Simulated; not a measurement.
# Ca3SiSe: a trial structure relaxed, part 3 of 3

The task: take a trial cell of Ca3SiSe to zero force and stress.

DFT PBE, scalar-relativistic, plane waves, PAW.

### 4 Full relaxation

The end of the coarse run is made exact in the group found at a tolerance of 0.06 Å and reduced to its primitive cell.

Input file input.yaml:

```yaml
crystal:
  lattice:
    - [4.815368389, 0.0, 0.0]
    - [0.0, 4.815368389, 0.0]
    - [0.0, 0.0, 6.1189519367]
  atoms:
    - { symbol: Ca, position: [0.5, 0.0, 0.3826019023] }
    - { symbol: Ca, position: [0.0, 0.5, 0.3826019023] }
    - { symbol: Ca, position: [0.0, 0.0, 0.8432950235] }
    - { symbol: Si, position: [0.5, 0.5, 0.6801984264] }
    - { symbol: Se, position: [0.5, 0.5, 0.0899548755] }
basis:
  ecutwfc: 420
kpoints:
  mp_grid: { grid: [8, 8, 6] }
hamiltonian:
  xc: pbe
scf:
  occupations: { method: gaussian, width: 0.1 }
output:
  forces: true
  stress: true
  eigenvalues: true
relax:
  adjacent_minimum: "off"
  f_tol: 0.01
  max_steps: 80
  cell: { stress_tol: 0.05 }
```

Launch:

```console
$ dft run input.yaml --threads 1 --pin off --max-ram 2560MiB --backend cpu --events-out ev --progress --plain --runs-dir out
```

The log of the run, cut to the lines that bear on the results:

```text
Warning: RAYON_NUM_THREADS=1 ignored (pool sized by the plan → 1); use --threads N
[...]
Pseudopotentials: kind: paw
Pseudopotential: Ca, paw, valence charge 10, recommended cutoff 420 eV (normal), Ca.paw
Pseudopotential: Si, paw, valence charge 4, recommended cutoff 420 eV (normal), Si.paw
Pseudopotential: Se, paw, valence charge 16, recommended cutoff 420 eV (normal), Se.paw
Functional definition: PBE
[...]
Crystal: 5 atoms, lattice volume = 141.885 Å³
[...]
  cell:  # Å, volume = 141.6839 Å³
    - [4.797406426123012, 0.0, -1.4447122229424875e-33]
    - [0.0, 4.797406426123012, 0.0]
    - [-1.8358148204698234e-33, 0.0, 6.156124356327295]
  atoms:
    - { symbol: Ca, position: [0.5, 0.0, 0.3828802077221065] }
    - { symbol: Ca, position: [-2.887174077440114e-34, 0.5, 0.3828802077221065] }
    - { symbol: Ca, position: [1.8122954165749631e-34, 0.0, 0.8426357718425287] }
    - { symbol: Si, position: [0.5, 0.5, 0.6808990289065955] }
    - { symbol: Se, position: [0.5, 0.5, 0.0893569138066629] }
```

It took 95 s on 1 thread of Intel Xeon Platinum 8259CL at 2.50GHz (Skylake/Cascade Lake), shared host; peak memory 0.56 GiB.

Relaxation path:

```csv
step,E - E(step 1) (eV/cell),largest force component (eV/Å),pressure (GPa),volume (Å³)
1,0.0000,0.0087,0.02,141.88
2,-0.0007,0.0246,-0.03,141.86
3,-0.0010,0.0079,-0.02,141.68
4,-0.0010,0.0079,-0.02,141.68
```

Step 1 is the start. Step 4 repeats the geometry before it on a plane-wave basis chosen anew for that cell, so its energy need not be comparable with the rows above.

|  | before | after | change |
| --- | --- | --- | --- |
| a (Å) | 4.815 | 4.797 | -0.4 % |
| b (Å) | 4.815 | 4.797 | -0.4 % |
| c (Å) | 6.119 | 6.156 | +0.6 % |
| volume (Å³/atom) | 28.38 | 28.34 | -0.1 % |
| shortest distance (Å) | 2.507 | 2.515 | +0.3 % |
| space group (0.01 Å) | P4mm | P4mm | same |

Forces and stress were held to the start's 8 operations: a distortion of lower symmetry was not tested.

### 5 Variant: n_extra_bands 32

Input file input.yaml:

```yaml
crystal:
  lattice:
    - [4.7974064261, 0.0, 0.0]
    - [0.0, 4.7974064261, 0.0]
    - [0.0, 0.0, 6.1561243563]
  atoms:
    - { symbol: Ca, position: [0.5, 0.0, 0.3828802077] }
    - { symbol: Ca, position: [0.0, 0.5, 0.3828802077] }
    - { symbol: Ca, position: [0.0, 0.0, 0.8426357718] }
    - { symbol: Si, position: [0.5, 0.5, 0.6808990289] }
    - { symbol: Se, position: [0.5, 0.5, 0.0893569138] }
basis:
  ecutwfc: 420
kpoints:
  mp_grid: { grid: [8, 8, 6] }
hamiltonian:
  xc: pbe
scf:
  occupations: { method: gaussian, width: 0.1 }
  n_extra_bands: 32
output:
  forces: true
  eigenvalues: true
  stress: true
```

Launch:

```console
$ dft run input.yaml --threads 1 --pin off --max-ram 2560MiB --backend cpu --events-out ev --progress --plain --runs-dir out
```

The log of the run, cut to the lines that bear on the results:

```text
Warning: RAYON_NUM_THREADS=1 ignored (pool sized by the plan → 1); use --threads N
scf.n_extra_bands = 32 over 25 filled bands (N_el = 50.0): the run solves 57 bands
[...]
Pseudopotentials: kind: paw
Pseudopotential: Ca, paw, valence charge 10, recommended cutoff 420 eV (normal), Ca.paw
Pseudopotential: Si, paw, valence charge 4, recommended cutoff 420 eV (normal), Si.paw
Pseudopotential: Se, paw, valence charge 16, recommended cutoff 420 eV (normal), Se.paw
[...]
  atom   2  Ca     0.00000000     0.00000000    -0.00078255
  atom   3  Ca     0.00000000     0.00000000     0.00598444
  atom   4  Si     0.00000000     0.00000000    -0.00779562
  atom   5  Se     0.00000000     0.00000000     0.00353986
[...]
--- Stress (GPa, compression-positive) ---
       -0.023594       0.000000       0.000000
        0.000000      -0.023594       0.000000
        0.000000       0.000000      -0.004962
  P = ⅓ Tr σ = -0.0174 GPa (-0.174 kbar)
--- Band table (eV; the first three rows and the last of 60) ---
[...]
```

Wall time 36 s (1 thread of Intel Xeon Platinum 8259CL at 2.50GHz (Skylake/Cascade Lake), shared host); peak memory 0.69 GiB.

| run | ending | energy change | pressure (GPa) | gap (eV) | force (eV/Å) | cycles | time |
| --- | --- | --- | --- | --- | --- | --- | --- |
| step 4 | converged | 0 | 0.0 | 0.00 | 0.01 | - | 95 s |
| variant | converged | 0.0 meV/atom | 0.0 | 0.00 | 0.01 | 8 | 36 s |

With the changed band count the energy agrees within 0.5 meV/atom.

### 6 Results

What follows sums up all 3 parts. Changes of volume or cell count from the first structure of part 1.

```
                              quantity                                                                      value
symmetry at the end (tolerance 0.05 Å)                                                  space group P4mm (No. 99)
                     conventional cell  a = 4.797 Å, b = 4.797 Å, c = 6.156 Å, α = 90.00°, β = 90.00°, γ = 90.00°
                                volume                                                              28.34 Å³/atom
              energy over the elements                                                              -0.62 eV/atom
                       gap on the mesh                                                               none (metal)
```

In words: The space group P4mm (No. 99) is kept, and the volume per atom grows by 6.1 % from the first guess. A negative formation energy is needed for stability but isn't enough; other structures and compounds were not set against it here. No finished test with a distortion of lower symmetry is shown, so the end may be a saddle point. The final runs have no spin polarisation, so no magnetic state was tried and one may lie lower. Where forces pass 15 eV/Å atoms stand far too close, the PAW spheres overlap strongly and those numbers are rough.
